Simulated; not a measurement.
# Si3H7 (SMILES [SiH3][SiH][SiH3]): U-revPBE/cc-pVDZ

What is the electronic atomisation energy of Si3H7 at U-revPBE/cc-pVDZ? 

Program for the calculation: unnamed code.

26 further runs of the same task are left out: 26 set aside as unsound or not needed. Runs told in other sessions of the task aren't counted.

## 1. The molecule

Si3H7: 10 atoms, total charge 0, spin state doublet. As SMILES, `[SiH3][SiH][SiH3]`. Geometry: relaxed at PBE0-D4/def2-TZVP.

Bond lengths: Si1–Si2 2.324 Å, Si2–Si3 2.324 Å, Si1–H4 1.487 Å, Si1–H5 1.487 Å, Si1–H6 1.490 Å, Si2–H7 1.491 Å, Si3–H8 1.487 Å, Si3–H9 1.490 Å, Si3–H10 1.487 Å. Some angles: Si1–Si2–Si3 117.3°, Si1–Si2–H7 113.2°, Si3–Si2–H7 113.2°, Si2–Si1–H4 108.6°, Si2–Si1–H5 110.1°, Si2–Si1–H6 112.2°, Si2–Si3–H8 108.6°, Si2–Si3–H9 112.2°, Si2–Si3–H10 110.1°, H4–Si1–H5 109.1°.

## 2. The energy at U-revPBE/cc-pVDZ

File run.yaml:

```yaml
crystal:
  periodic: [false, false, false]
  atoms:
    - {symbol: Si, position_ang: [-1.326900, 0.854900, -1.209200]}
    - {symbol: Si, position_ang: [0.719400, -0.131600, -0.719600]}
    - {symbol: Si, position_ang: [1.000400, -1.003300, 1.416100]}
    - {symbol: H, position_ang: [-2.411900, -0.065200, -0.777100]}
    - {symbol: H, position_ang: [-1.443700, 1.089800, -2.673000]}
    - {symbol: H, position_ang: [-1.505500, 2.157900, -0.508900]}
    - {symbol: H, position_ang: [1.885800, 0.672200, -1.184600]}
    - {symbol: H, position_ang: [-0.178100, -1.849500, 1.741300]}
    - {symbol: H, position_ang: [1.115000, 0.064100, 2.449300]}
    - {symbol: H, position_ang: [2.228500, -1.840300, 1.468800]}
basis:
  gaussian:
    orbitals: cc-pVDZ
accuracy: high
magnetization:
  spin_polarized: true
  initial_magnetization: 1
total_charge: 0
output: {orbitals: {seedname: orbitals}}
hamiltonian:
  xc: {name: revPBE}
```

Started as:

```bash
dft run run.yaml --threads 1 --pin off --max-ram 3480MiB --events-out events.jsonl --progress --plain --runs-dir runs
```

Log:

```text
Warning: RAYON_NUM_THREADS=1 ignored (pool sized by the plan → 1); use --threads N
Functional definition: revPBE
  name "revPBE"
  parameter kappa = 1.245
  parameter beta = 0.06672455060314922
  exchange = pbe_x(kappa = kappa, mu = beta*pi^2/3)
  correlation = pbe_c(beta = beta)
2120 factors; integrals over basis functions are off by at most 3.8e-9 eV
mean field evaluation 1: about -23739.1224 eV, gradient 1.1e1 eV
mean field evaluation 2: about -23739.9870 eV, gradient 6.3e0 eV
mean field evaluation 4: about -23740.3627 eV, gradient 2.8e-1 eV
mean field evaluation 8: about -23740.3524 eV, gradient 2.9e-2 eV
mean field evaluation 16: about -23740.3524 eV, gradient 4.4e-5 eV
mean field -23740.35236765 eV, -872.4418577223 hartree, gradient 2.1e-8 eV, S^2 0.754171; 0 other end points of the search recorded, 0 dependent functions left out
reference -23740.35237282 eV, -872.4418579123 hartree; 25, 24 occupied and 64, 65 virtual orbitals, 2120 factors
Total energy: -23740.35237282 eV, -872.4418579123 hartree
```

It took 9.6 s on 1 thread of Intel Xeon Platinum 8375C at 2.90GHz (Ice Lake), shared host; peak memory 0.33 GiB.

## 3. The H atom, same level

File molecule.yaml:

```yaml
basis:
  gaussian:
    orbitals: cc-pVDZ
crystal:
  periodic: [false, false, false]
  atoms:
    - {symbol: H, position_ang: [0.000000, 0.000000, 0.000000]}
magnetization:
  spin_polarized: true
  initial_magnetization: 1
hamiltonian:
  xc: {name: revPBE}
accuracy: high
```

Run the same way, it converges to -0.50319 Eh (log not shown).

## 4. The Si atom, same level

File molecule.yaml:

```yaml
basis:
  gaussian: {orbitals: cc-pVDZ}
crystal:
  periodic: [false, false, false]
  atoms:
    - {symbol: Si, position_ang: [0.000000, 0.000000, 0.000000]}
total_charge: 0
magnetization: {spin_polarized: true, initial_magnetization: 2}
hamiltonian: {xc: {name: revPBE}}
accuracy: high
```

Run the same way, it converges to -289.31204 Eh (log not shown).

## 5. Results

Level: U-revPBE/cc-pVDZ.

| quantity | value |
| --- | --- |
| molecule: total energy | -872.44186 Eh |
| molecule: HOMO energy (highest over α and β) | -5.06 eV |
| molecule: LUMO energy (lowest over α and β) | -3.50 eV |
| molecule: ⟨S²⟩ | 0.754 |
| H atom: total energy | -0.50319 Eh |
| H atom: ⟨S²⟩ | 0.750 |
| Si atom: total energy | -289.31204 Eh |
| Si atom: ⟨S²⟩ | 2.004 |
| electronic atomisation energy | 26.760 eV |

In words: Taking the molecule apart into free atoms costs 26.76 eV (2582 kJ/mol), before zero-point energy and without spin-orbit coupling.
